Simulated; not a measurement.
# Sc3Re: what a guessed cell relaxes into

The task: take a trial cell of Sc3Re to zero force and stress.

Computed with an electronic-structure code (DFT PBE, scalar-relativistic, plane waves, PAW, unless a step's input says otherwise).

## (1) The system as given

The structure is hexagonal, space group P6/mmm (No. 191). The conventional cell has a = 4.639 Å, b = 4.639 Å, c = 4.021 Å, α = 90.00°, β = 90.00°, γ = 120.00°. Sc (site symmetry mmm) is surrounded by 4 Sc at 2.32 Å and 2 Re at 2.32 Å. Re (site symmetry 6/mmm) has 6 Sc at 2.32 Å as nearest neighbours.

Coordinates:

```cif
data_structure
_symmetry_space_group_name_H-M 'P 1'
_symmetry_Int_Tables_number 1
_cell_length_a 4.6392
_cell_length_b 4.6392
_cell_length_c 4.0215
_cell_angle_alpha 90.000
_cell_angle_beta 90.000
_cell_angle_gamma 120.000
_cell_volume 74.96
loop_
_atom_site_label
_atom_site_type_symbol
_atom_site_fract_x
_atom_site_fract_y
_atom_site_fract_z
_atom_site_occupancy
Sc1 Sc 0.50000 0.00000 0.50000 1
Sc2 Sc 0.00000 0.50000 0.50000 1
Sc3 Sc 0.50000 0.50000 0.50000 1
Re1 Re 0.00000 0.00000 0.50000 1
```

The cell is invented: random cell by space group and Wyckoff sites (P6/mmm, No. 191). Its size is a rough estimate.

## (2) A first look at the guess

File input.yaml:

```yaml
crystal:
  lattice:
    - [4.63923852, 0.0, 0.0]
    - [-2.31961926, 4.01769841, 0.0]
    - [0.0, 0.0, 4.02145422]
  atoms:
    - { symbol: Sc, position: [0.5, 0.0, 0.5] }
    - { symbol: Sc, position: [0.0, 0.5, 0.5] }
    - { symbol: Sc, position: [0.5, 0.5, 0.5] }
    - { symbol: Re, position: [0.0, 0.0, 0.5] }
basis:
  ecutwfc: 420
kpoints:
  mp_grid: { grid: [6, 6, 4] }
hamiltonian:
  xc: pbe
scf:
  occupations: { method: gaussian, width: 0.1 }
  lower_state_search: "off"
output:
  forces: true
  stress: true
  eigenvalues: true
```

Started as:

```sh
$ dft run input.yaml --threads 1 --pin off --max-ram 2560MiB --backend cpu --events-out ev --progress --plain --runs-dir out
```

What it wrote (excerpt; [...] marks lines left out):

```text
[...]
SCF converged after 7 iterations
Free energy (F): -17263.413942 eV
[...]
E sigma→0 (E₀):  -17263.409229 eV
Entropy (-TS):   -0.009425 eV (-2.356 meV/atom)
Fermi energy:    13.491850 eV
[...]
--- Forces (eV/Å), atoms counted from 1 ---
  atom   1  Sc     0.00000000    -0.00000000     0.00000000
  atom   2  Sc     0.00000000    -0.00000000     0.00000000
  atom   3  Sc     0.00000000    -0.00000000     0.00000000
  atom   4  Re     0.00000000    -0.00000000     0.00000000
[...]
--- Stress (GPa, compression-positive) ---
       86.181522       0.000000       0.000000
        0.000000      86.181522       0.000000
        0.000000       0.000000     -17.092623
  P = ⅓ Tr σ = 51.7568 GPa (517.568 kbar)
--- Band table (eV; the first three rows and the last of 21) ---
[...]
```

It took 2.5 s on 1 thread of Arm Neoverse V2, shared host; peak memory 0.34 GiB.

From the probe: pressure 51.8 GPa, largest force 0.00 eV/Å, gap on this mesh none (metal). A guess like this is first relaxed loosely on the coarse mesh.

## (3) Coarse relaxation

input.yaml: that of step 2 with these lines changed.

```diff
@@ -23 +23,6 @@
   eigenvalues: true
+relax:
+  adjacent_minimum: "off"
+  f_tol: 0.04
+  max_steps: 70
+  cell: { stress_tol: 0.4 }
```

Started as:

```sh
$ dft run input.yaml --threads 1 --pin off --max-ram 2560MiB --backend cpu --events-out ev --progress --plain --runs-dir out
```

What it wrote:

```text
Warning: RAYON_NUM_THREADS=1 ignored (pool sized by the plan → 1); use --threads N
Engine: dft, aarch64-unknown-linux-gnu
Pseudopotentials: kind: paw
Pseudopotential: Sc, paw, valence charge 11, recommended cutoff 420 eV (normal), Sc.paw
Pseudopotential: Re, paw, valence charge 15, recommended cutoff 420 eV (normal), Re.paw
Functional definition: PBE
  parameter kappa = 0.804
  parameter beta = 0.06672455060314922
  exchange = pbe_x(kappa = kappa, mu = beta*pi^2/3)
  correlation = pbe_c(beta = beta)
Crystal: 4 atoms, lattice volume = 74.956 Å³
Basis set: ecut = 420 eV, 1483 PW (Γ), exchange–correlation on 64×64×54 points (8 copies of the dense FFT grid, shifted against one another)
Bands: 29, of which v1, the nominal top of the filled ones, is band 24 counted from 1 (23 counted from 0)
Symmetry: 24 space group operations
Space group: P6/mmm (ITA 191), of the structure as read, at distance tolerance 4.2e-5 Å
k-points: 21 of 144
Non-local potential: Sc, projectors of the file, l = 0: 3, l = 1: 2, l = 2: 3, l = 3: 1
Non-local potential: Re, projectors of the file, l = 0: 3, l = 1: 2, l = 2: 2, l = 3: 1
PAW form: soft (Blöchl's): semilocal exchange-correlation on the pseudo side does not see the compensation charge
PAW one-centre angular grid: Sc, 590 points (default); XC on 64 Gauss nodes
PAW one-centre angular grid: Re, 590 points (default); XC on 64 Gauss nodes
Initial density: superposition of atomic densities (neutral atoms: chi_scale 0, normalization atom), corrected by the library's trained network
Initial wavefunctions: pseudopotential atomic-orbital guess
Functional: x = pbe(κ = 0.804, μ = 0.2195149727645171), c = pbe(β = 0.06672455060314922)
SCF iter   1: F=—  HF=-17263.486569 eV  |F-HF|=—  |Δ(HF+E_count)|=         —  Δρ=1.85e-2  dr2=3.80e-1  ethr=1.77e-3  ⟨swp⟩=4.8  Hψ=2304  notcnv=0
preconditioner: auto → Kerker (q_TF=auto, 2.533 Å⁻¹)  [metal: Δε(μ)=0.051 eV  Ē_g=3.747 eV  σ=0.100 eV  W_gap=0.28  n_scr=20 (ndim 8)  ℏωp=17.2 eV  f_vac=0.000  D(μ)=2.41/eV (n_scr^D=20)]
SCF iter   2: F=—  HF=-17263.430840 eV  |F-HF|=—  |Δ(HF+E_count)|=   5.57e-2  Δρ=8.83e-3  dr2=9.50e-2  ethr=7.92e-4  ⟨swp⟩=1.4  Hψ=798  notcnv=0
SCF iter   3: F=—  HF=-17263.414830 eV  |F-HF|=—  |Δ(HF+E_count)|=   1.60e-2  Δρ=1.94e-3  dr2=5.50e-3  ethr=1.98e-4  ⟨swp⟩=2.0  Hψ=682  notcnv=0  defer=1
SCF iter   4: F=—  HF=-17263.413907 eV  |F-HF|=—  |Δ(HF+E_count)|=   9.22e-4  Δρ=5.19e-4  dr2=2.66e-4  ethr=1.15e-5  ⟨swp⟩=2.0  Hψ=753  notcnv=0  defer=1
SCF iter   5: F=—  HF=-17263.413932 eV  |F-HF|=—  |Δ(HF+E_count)|=   2.45e-5  Δρ=1.57e-4  dr2=2.95e-5  ethr=5.54e-7  ⟨swp⟩=2.0  Hψ=707  notcnv=0  defer=1
SCF iter   6: F=—  HF=-17263.413941 eV  |F-HF|=—  |Δ(HF+E_count)|=   9.53e-6  Δρ=3.83e-5  dr2=9.88e-7  ethr=6.15e-8  ⟨swp⟩=2.0  Hψ=745  notcnv=0  defer=5
SCF iter   7: F=-17263.413942 eV  HF=-17263.413942 eV  |F-HF|=2.78e-8  |Δ(HF+E_count)|=   3.63e-7  Δρ=8.18e-6  dr2=3.81e-8  ethr=2.08e-10  ⟨swp⟩=8.1  Hψ=2692  notcnv=0
SCF 1 converged in 7 iterations: F = -17263.413942 eV  dr2 = 3.81e-8
relax step   1: F+E_penalty+E_count = -17263.41394162 eV  Δ(F+E_penalty+E_count) = +0.000e0 eV  max|allowed force component| = 5.588e-30 eV/Å  Δτ_max = 0.0000 Å  P = +51.757 GPa  Ω = 74.956 Å³  (7 SCF iters, dr2 threshold 1.00e-7 eV, accepted)
Crystal: 4 atoms, lattice volume = 80.902 Å³
Basis set: ecut = 420 eV, 1627 PW (Γ), exchange–correlation on 64×64×54 points (8 copies of the dense FFT grid, shifted against one another)
Initial density: handed on by an earlier stage of this run
Initial wavefunctions: those handed on with the density
iter 1 solved again at ethr=2.34e-3 eV; its pass at ethr=3.10e-3 eV (dr2=1.12e0 eV) is discarded
SCF iter   1: F=—  HF=-17267.083002 eV  |F-HF|=—  |Δ(HF+E_count)|=         —  Δρ=2.38e-2  dr2=1.14e0  ethr=2.34e-3  ⟨swp⟩=1.0  Hψ=3314  notcnv=0
preconditioner: auto → Kerker (q_TF=auto, 2.501 Å⁻¹)  [metal: Δε(μ)=0.038 eV  Ē_g=3.505 eV  σ=0.100 eV  W_gap=0.21  n_scr=20 (ndim 8)  ℏωp=16.5 eV  f_vac=0.000  D(μ)=1.56/eV (n_scr^D=8)]
SCF iter   2: F=—  HF=-17266.941459 eV  |F-HF|=—  |Δ(HF+E_count)|=   1.42e-1  Δρ=1.25e-2  dr2=3.51e-1  ethr=2.34e-3  ⟨swp⟩=2.0  Hψ=707  notcnv=0
preconditioner: auto → Resta (q_TF=auto, 2.501 Å⁻¹)  ε∞=23.8  [insulator: Δε(μ)=0.107 eV  Ē_g=3.461 eV  σ=0.100 eV  W_gap=0.55  n_scr=20 (ndim 8)  ℏωp=16.5 eV  f_vac=0.000  D(μ)=2.09/eV (n_scr^D=8)  ε∞_Penn≈23.8]
SCF iter   3: F=—  HF=-17266.860279 eV  |F-HF|=—  |Δ(HF+E_count)|=   8.12e-2  Δρ=2.68e-3  dr2=1.28e-2  ethr=7.31e-4  ⟨swp⟩=2.4  Hψ=885  notcnv=0  defer=1
SCF iter   4: F=—  HF=-17266.857525 eV  |F-HF|=—  |Δ(HF+E_count)|=   2.75e-3  Δρ=7.12e-4  dr2=9.30e-4  ethr=2.68e-5  ⟨swp⟩=2.0  Hψ=832  notcnv=0  defer=1
SCF iter   5: F=—  HF=-17266.857394 eV  |F-HF|=—  |Δ(HF+E_count)|=   1.31e-4  Δρ=2.00e-4  dr2=3.21e-5  ethr=1.94e-6  ⟨swp⟩=2.0  Hψ=752  notcnv=0  defer=1
SCF iter   6: F=—  HF=-17266.857469 eV  |F-HF|=—  |Δ(HF+E_count)|=   7.51e-5  Δρ=5.03e-5  dr2=1.89e-6  ethr=6.69e-8  ⟨swp⟩=2.1  Hψ=799  notcnv=0  defer=1
SCF iter   7: F=-17266.857470 eV  HF=-17266.857470 eV  |F-HF|=1.92e-8  |Δ(HF+E_count)|=   9.38e-7  Δρ=8.82e-6  dr2=8.18e-8  ethr=8.33e-10  ⟨swp⟩=7.3  Hψ=2524  notcnv=0
SCF 2 converged in 7 iterations: F = -17266.857470 eV  dr2 = 8.18e-8
relax step   2: F+E_penalty+E_count = -17266.85747021 eV  Δ(F+E_penalty+E_count) = -3.444e0 eV  max|allowed force component| = 7.258e-29 eV/Å  Δτ_max = 0.0000 Å  P = +31.873 GPa  Ω = 80.902 Å³  energy of the carried Pulay correction = -2.318e-3 eV  (7 SCF iters, dr2 threshold 4.00e-7 eV, accepted)
Crystal: 4 atoms, lattice volume = 85.524 Å³
Basis set: ecut = 420 eV, 1663 PW (Γ), exchange–correlation on 64×64×54 points (8 copies of the dense FFT grid, shifted against one another)
iter 1 solved again at ethr=1.37e-3 eV; its pass at ethr=3.10e-3 eV (dr2=6.57e-1 eV) is discarded
SCF iter   1: F=—  HF=-17269.472365 eV  |F-HF|=—  |Δ(HF+E_count)|=         —  Δρ=1.79e-2  dr2=6.69e-1  ethr=1.37e-3  ⟨swp⟩=1.0  Hψ=3256  notcnv=0
preconditioner: auto → Kerker (q_TF=auto, 2.478 Å⁻¹)  [metal: Δε(μ)=0.103 eV  Ē_g=3.240 eV  σ=0.100 eV  W_gap=0.44  n_scr=26 (ndim 8)  ℏωp=16.1 eV  f_vac=0.000  D(μ)=1.74/eV (n_scr^D=8)]
SCF iter   2: F=—  HF=-17269.383311 eV  |F-HF|=—  |Δ(HF+E_count)|=   8.91e-2  Δρ=9.65e-3  dr2=2.18e-1  ethr=1.37e-3  ⟨swp⟩=2.1  Hψ=712  notcnv=0
SCF iter   3: F=—  HF=-17269.325173 eV  |F-HF|=—  |Δ(HF+E_count)|=   5.81e-2  Δρ=2.55e-3  dr2=1.50e-2  ethr=4.53e-4  ⟨swp⟩=2.1  Hψ=843  notcnv=0
SCF iter   4: F=—  HF=-17269.321170 eV  |F-HF|=—  |Δ(HF+E_count)|=   4.00e-3  Δρ=6.58e-4  dr2=5.79e-4  ethr=3.12e-5  ⟨swp⟩=2.0  Hψ=828  notcnv=0
SCF iter   5: F=—  HF=-17269.321157 eV  |F-HF|=—  |Δ(HF+E_count)|=   1.34e-5  Δρ=2.26e-4  dr2=6.33e-5  ethr=1.21e-6  ⟨swp⟩=2.0  Hψ=755  notcnv=0
SCF iter   6: F=—  HF=-17269.321111 eV  |F-HF|=—  |Δ(HF+E_count)|=   4.59e-5  Δρ=5.28e-5  dr2=2.04e-6  ethr=1.32e-7  ⟨swp⟩=2.0  Hψ=698  notcnv=0
SCF iter   7: F=-17269.321112 eV  HF=-17269.321112 eV  |F-HF|=1.05e-7  |Δ(HF+E_count)|=   1.47e-6  Δρ=1.12e-5  dr2=1.81e-7  ethr=8.33e-10  ⟨swp⟩=6.5  Hψ=2443  notcnv=0
SCF 3 converged in 7 iterations: F = -17269.321112 eV  dr2 = 1.81e-7
relax step   3: F+E_penalty+E_count = -17269.32111226 eV  Δ(F+E_penalty+E_count) = -2.464e0 eV  max|allowed force component| = 8.204e-29 eV/Å  Δτ_max = 0.0000 Å  P = +17.115 GPa  Ω = 85.524 Å³  energy of the carried Pulay correction = -4.014e-3 eV  (7 SCF iters, dr2 threshold 4.00e-7 eV, accepted)
[... from here on, the SCF cycles and remarks between the steps are left out ...]
relax step   4: F+E_penalty+E_count = -17270.86433392 eV  Δ(F+E_penalty+E_count) = -1.543e0 eV  max|allowed force component| = 7.783e-29 eV/Å  Δτ_max = 0.0000 Å  P = +8.145 GPa  Ω = 87.133 Å³  energy of the carried Pulay correction = -4.605e-3 eV  (7 SCF iters, dr2 threshold 4.00e-7 eV, accepted)
relax step   5: F+E_penalty+E_count = -17271.78909813 eV  Δ(F+E_penalty+E_count) = -9.248e-1 eV  max|allowed force component| = 2.708e-29 eV/Å  Δτ_max = 0.0000 Å  P = +3.936 GPa  Ω = 86.378 Å³  energy of the carried Pulay correction = -4.372e-3 eV  (6 SCF iters, dr2 threshold 4.00e-7 eV, accepted)
relax step   6: F+E_penalty+E_count = -17272.51693245 eV  Δ(F+E_penalty+E_count) = -7.278e-1 eV  max|allowed force component| = 4.996e-30 eV/Å  Δτ_max = 0.0000 Å  P = +1.814 GPa  Ω = 84.276 Å³  energy of the carried Pulay correction = -3.659e-3 eV  (6 SCF iters, dr2 threshold 4.00e-7 eV, accepted)
relax step   7: F+E_penalty+E_count = -17273.16525433 eV  Δ(F+E_penalty+E_count) = -6.483e-1 eV  max|allowed force component| = 1.183e-29 eV/Å  Δτ_max = 0.0000 Å  P = +0.896 GPa  Ω = 81.447 Å³  energy of the carried Pulay correction = -2.656e-3 eV  (6 SCF iters, dr2 threshold 4.00e-7 eV, accepted)
relax step   8: F+E_penalty+E_count = -17273.57095311 eV  Δ(F+E_penalty+E_count) = -4.057e-1 eV  max|allowed force component| = 2.419e-29 eV/Å  Δτ_max = 0.0000 Å  P = +1.448 GPa  Ω = 78.120 Å³  energy of the carried Pulay correction = -1.424e-3 eV  (6 SCF iters, dr2 threshold 4.00e-7 eV, accepted)
relax step   9: F+E_penalty+E_count = -17273.60513780 eV  Δ(F+E_penalty+E_count) = -3.418e-2 eV  max|allowed force component| = 2.524e-29 eV/Å  Δτ_max = 0.0000 Å  P = +1.406 GPa  Ω = 77.188 Å³  energy of the carried Pulay correction = -1.074e-3 eV  (6 SCF iters, dr2 threshold 4.00e-7 eV, accepted)
relax step  10: F+E_penalty+E_count = -17273.61163692 eV  Δ(F+E_penalty+E_count) = -6.499e-3 eV  max|allowed force component| = 1.104e-28 eV/Å  Δτ_max = 0.0000 Å  P = +0.412 GPa  Ω = 78.036 Å³  energy of the carried Pulay correction = -1.401e-3 eV  (6 SCF iters, dr2 threshold 4.00e-7 eV, accepted)
relax step  11: F+E_penalty+E_count = -17273.61177085 eV  Δ(F+E_penalty+E_count) = -1.339e-4 eV  max|allowed force component| = 5.049e-29 eV/Å  Δτ_max = 0.0000 Å  P = -0.169 GPa  Ω = 78.391 Å³  energy of the carried Pulay correction = -1.538e-3 eV  (6 SCF iters, dr2 threshold 4.00e-7 eV, accepted)
relax step  12: F+E_penalty+E_count = -17273.76609444 eV  Δ(F+E_penalty+E_count) = -1.543e-1 eV  max|allowed force component| = 5.154e-29 eV/Å  Δτ_max = 0.0000 Å  P = +2.784 GPa  Ω = 78.391 Å³  stress off target by 4.12e0 GPa  SCF on the basis re-selected at this cell (its energy is not comparable with the rows above)  (6 SCF iters)
relax step  13: F+E_penalty+E_count = -17273.79120314 eV  Δ(F+E_penalty+E_count) = -2.511e-2 eV  max|allowed force component| = 3.681e-29 eV/Å  Δτ_max = 0.0000 Å  P = +0.749 GPa  Ω = 79.995 Å³  energy of the carried Pulay correction = -5.122e-4 eV  (6 SCF iters, dr2 threshold 4.00e-7 eV, accepted)
relax step  14: F+E_penalty+E_count = -17273.79317064 eV  Δ(F+E_penalty+E_count) = -1.968e-3 eV  max|allowed force component| = 7.100e-30 eV/Å  Δτ_max = 0.0000 Å  P = -0.052 GPa  Ω = 80.670 Å³  energy of the carried Pulay correction = -7.305e-4 eV  (6 SCF iters, dr2 threshold 4.00e-7 eV, accepted)
iter 1 solved again at ethr=1.35e-7 eV; its pass at ethr=3.10e-3 eV (dr2=6.49e-5 eV) is discarded
SCF iter   1: F=—  HF=-17273.793911 eV  |F-HF|=—  |Δ(HF+E_count)|=         —  Δρ=6.89e-5  dr2=4.78e-7  ethr=1.35e-7  ⟨swp⟩=3.1  Hψ=3597  notcnv=0
preconditioner: auto → Kerker (q_TF=auto, 2.502 Å⁻¹)  [metal: Δε(μ)=0.044 eV  Ē_g=2.984 eV  σ=0.100 eV  W_gap=0.24  n_scr=14 (ndim 8)  ℏωp=16.5 eV  f_vac=0.000  D(μ)=3.09/eV (n_scr^D=32)]
SCF iter   2: F=—  HF=-17273.793875 eV  |F-HF|=—  |Δ(HF+E_count)|=   3.57e-5  Δρ=3.59e-5  dr2=1.26e-7  ethr=9.95e-10  ⟨swp⟩=2.4  Hψ=1019  notcnv=0
iter 3 did not close the SCF: its close was put off for the readings that it lacked (scf_convergence_deferred on its scf_iter line)
SCF iter   3: F=-17273.793875 eV  HF=-17273.793875 eV  |F-HF|=5.06e-10  |Δ(HF+E_count)|=   3.75e-7  Δρ=2.12e-6  dr2=1.93e-9  ethr=2.63e-10  ⟨swp⟩=2.0  Hψ=1059  notcnv=0
iter 4 did not close the SCF: its close was put off for the readings that it lacked (scf_convergence_deferred on its scf_iter line)
SCF iter   4: F=-17273.793875 eV  HF=-17273.793875 eV  |F-HF|=0.00e0  |Δ(HF+E_count)|=  5.82e-10  Δρ=4.41e-7  dr2=1.11e-10  ethr=4.02e-12  ⟨swp⟩=2.0  Hψ=738  notcnv=0
iter 5 did not close the SCF: its close was put off for the readings that it lacked (scf_convergence_deferred on its scf_iter line)
SCF iter   5: F=-17273.793875 eV  HF=-17273.793875 eV  |F-HF|=7.28e-12  |Δ(HF+E_count)|=  1.82e-11  Δρ=1.30e-7  dr2=1.69e-11  ethr=1.00e-12  ⟨swp⟩=1.0  Hψ=609  notcnv=0
SCF iter   6: F=-17273.793875 eV  HF=-17273.793875 eV  |F-HF|=1.09e-11  |Δ(HF+E_count)|=    0.00e0  Δρ=2.32e-8  dr2=7.34e-13  ethr=1.00e-12  ⟨swp⟩=1.1  Hψ=1304  notcnv=0
SCF 15 converged in 6 iterations: F = -17273.793875 eV  dr2 = 7.34e-13
relax step  15: F+E_penalty+E_count = -17273.79387538 eV  Δ(F+E_penalty+E_count) = -7.047e-4 eV  max|allowed force component| = 6.837e-30 eV/Å  Δτ_max = 0.0000 Å  P = -0.057 GPa  Ω = 80.670 Å³  stress off target by 7.08e-2 GPa  SCF on the basis re-selected at this cell (its energy is not comparable with the rows above)  (6 SCF iters)
basis re-selected at this cell: Δ(F+E_penalty+E_count) = -7.047e-4 eV, ΔP = -0.005 GPa vs the last step (what re-selecting the basis moved, of the pressure what is left beyond the Pulay correction that the steps carried, after the strain that the cell walked since its last selection, with what the two solves' SCF thresholds leave and, on support functions, any second-order correction that the steps lacked; it is no measure of the basis error at this ecutwfc). This SCF's stress stands 7.08e-2 GPa from its target on what of the cell is left free (relax.cell.stress_tol is 4.00e-1 GPa) and its largest allowed force component is 6.84e-30 eV/Å (relax.f_tol is 4.00e-2 eV/Å): within both
SCF converged after 6 iterations
Free energy (F): -17273.793875 eV
Harris-Foulkes:  -17273.793875 eV  (|F-HF|=1.09e-11)
Internal energy: -17273.778420 eV  (E = F + TS)
E sigma→0 (E₀):  -17273.786147 eV
Entropy (-TS):   -0.015456 eV (-3.864 meV/atom)
Fermi energy:    12.774633 eV
--- Per-component energies (eV) ---
  E_band       = -610.494558
  E_kinetic    = 1324.554229
  E_local      = -3483.865440  (includes V_loc(G=0)·N_el)
  E_nonlocal   = 305.812340
  E_hartree    = 1214.458080
  E_xc         = -715.972121
  E_vxc        = -690.492442  (∫ρ·V_xc dr)
  E_paw        = -11528.128821  (= ΣΔE_a)
  E_vpaw       = -495.419357  (= ΣTr[D̂ρ^β])
  E_aug_tail   = -0.000046  (compensation charges beyond the density's cutoff)
  E_ewald      = -4390.636640
  E_smearing   = -0.015456  (= −TS)
  E_closure    = -0.000000  (closes the sum)
  Σ components = -17273.793875   (vs F -17273.793875, Δ=0.00e0)
--- Forces (eV/Å), atoms counted from 1 ---
  atom   1  Sc    -0.00000000     0.00000000     0.00000000
  atom   2  Sc     0.00000000    -0.00000000     0.00000000
  atom   3  Sc     0.00000000    -0.00000000     0.00000000
  atom   4  Re     0.00000000     0.00000000     0.00000000
  max |Σ_I F_I| component: 1.24e-29 eV/Å
--- Stress (GPa, compression-positive) ---
       -0.070758       0.000000       0.000000
        0.000000      -0.070758       0.000000
        0.000000       0.000000      -0.028699
  P = ⅓ Tr σ = -0.0567 GPa (-0.567 kbar)
--- Band table (eV; the first three rows and the last of 21) ---
  k-point 0: bands = ["-66.4339", "-36.3221", "-36.1953", "-36.1953", "-28.2661", "-28.2661", "-28.1190", "-15.4158", "-15.0679", "-15.0679", "-14.6332", "-14.5892", "-14.5414", "-14.5414", "-14.5076", "-14.5076", "6.7104", "9.8164", "10.0387", "10.0387", "10.5413", "12.4119", "12.8965", "12.8965", "13.5467", "13.5467", "13.6996", "14.1791", "14.1791"]
  k-point 1: bands = ["-66.4177", "-36.2593", "-36.1358", "-36.1358", "-28.3969", "-28.2375", "-28.2375", "-15.3446", "-15.0428", "-15.0083", "-15.0083", "-14.9279", "-14.9279", "-14.5894", "-14.5006", "-14.5006", "8.1330", "10.6545", "10.6545", "11.0141", "11.0141", "11.1573", "11.7589", "11.8587", "13.6830", "14.4270", "14.4270", "14.8352", "14.8352"]
  k-point 2: bands = ["-66.4015", "-36.1956", "-36.0754", "-36.0754", "-28.6654", "-28.2088", "-28.2088", "-15.4729", "-15.3287", "-15.3287", "-15.2722", "-14.9478", "-14.9478", "-14.5451", "-14.4594", "-14.4594", "9.7835", "9.7835", "10.0154", "10.7749", "11.3173", "11.3173", "12.1431", "12.4705", "14.2025", "14.2025", "14.7478", "14.7478", "15.1620"]
  k-point 20: bands = ["-66.4015", "-36.1366", "-36.1366", "-36.0754", "-28.6654", "-28.2053", "-28.2053", "-15.4017", "-15.4017", "-15.3289", "-14.9646", "-14.9646", "-14.8636", "-14.6637", "-14.6637", "-14.5669", "10.2732", "10.2732", "11.3763", "11.5793", "11.8814", "11.8814", "12.3235", "12.3235", "13.5054", "13.5054", "14.1614", "14.4102", "14.4102"]
--- Relaxed structure (13 steps of the walk, 13 accepted, 2 SCFs on fresh bases) ---
  F+E_penalty+E_count = -17273.79387538 eV   max|allowed force component| = 6.837e-30 eV/Å   (the final SCF, on the basis selected at the relaxed cell)
  cell:  # Å, volume = 80.6697 Å³
    - [5.782716107044187, 3.531833450642493e-33, 0.0]
    - [-2.8913580535220933, 5.0079790515737175, 0.0]
    - [0.0, 0.0, 2.7855818963783676]
  atoms:
    - { symbol: Sc, position: [0.5, 3.461015010068842e-35, 0.5] }
    - { symbol: Sc, position: [0.0, 0.5, 0.5] }
    - { symbol: Sc, position: [0.5, 0.5, 0.5] }
    - { symbol: Re, position: [1.963305120722885e-35, 1.9130768270263297e-35, 0.5] }
```

Run time: 43 s. Hardware: 1 thread of Arm Neoverse V2, shared host; peak memory 0.37 GiB.

The steps of the relaxation:

| step | E - E(step 1) (eV/cell) | largest force component (eV/Å) | pressure (GPa) | volume (Å³) |
| --- | --- | --- | --- | --- |
| 1 | 0.0000 | 0.0000 | 51.76 | 74.96 |
| 2 | -3.4435 | 0.0000 | 31.87 | 80.90 |
| 3 | -5.9072 | 0.0000 | 17.11 | 85.52 |
| 4 | -7.4504 | 0.0000 | 8.15 | 87.13 |
| 5 | -8.3752 | 0.0000 | 3.94 | 86.38 |
| 6 | -9.1030 | 0.0000 | 1.81 | 84.28 |
| 7 | -9.7513 | 0.0000 | 0.90 | 81.45 |
| 8 | -10.1570 | 0.0000 | 1.45 | 78.12 |
| 9 | -10.1912 | 0.0000 | 1.41 | 77.19 |
| 10 | -10.1977 | 0.0000 | 0.41 | 78.04 |
| 11 | -10.1978 | 0.0000 | -0.17 | 78.39 |
| 12 | -10.3522 | 0.0000 | 2.78 | 78.39 |
| 13 | -10.3773 | 0.0000 | 0.75 | 79.99 |
| 14 | -10.3792 | 0.0000 | -0.05 | 80.67 |
| 15 | -10.3799 | 0.0000 | -0.06 | 80.67 |

Step 1 is the start. Steps 12, 15 each repeat the geometry before them on a plane-wave basis chosen anew, so the energy can jump there without any move.

|  | before | after | change |
| --- | --- | --- | --- |
| a (Å) | 4.639 | 5.783 | +24.6 % |
| b (Å) | 4.639 | 5.783 | +24.6 % |
| c (Å) | 4.021 | 2.786 | -30.7 % |
| volume (Å³/atom) | 18.74 | 20.17 | +7.6 % |
| shortest distance (Å) | 2.320 | 2.786 | +20.1 % |
| space group (0.01 Å) | P6/mmm | P6/mmm | same |

The run keeps the 24 symmetry operations of the start, so it could not have lowered the symmetry.

[end of part 1 of 4]
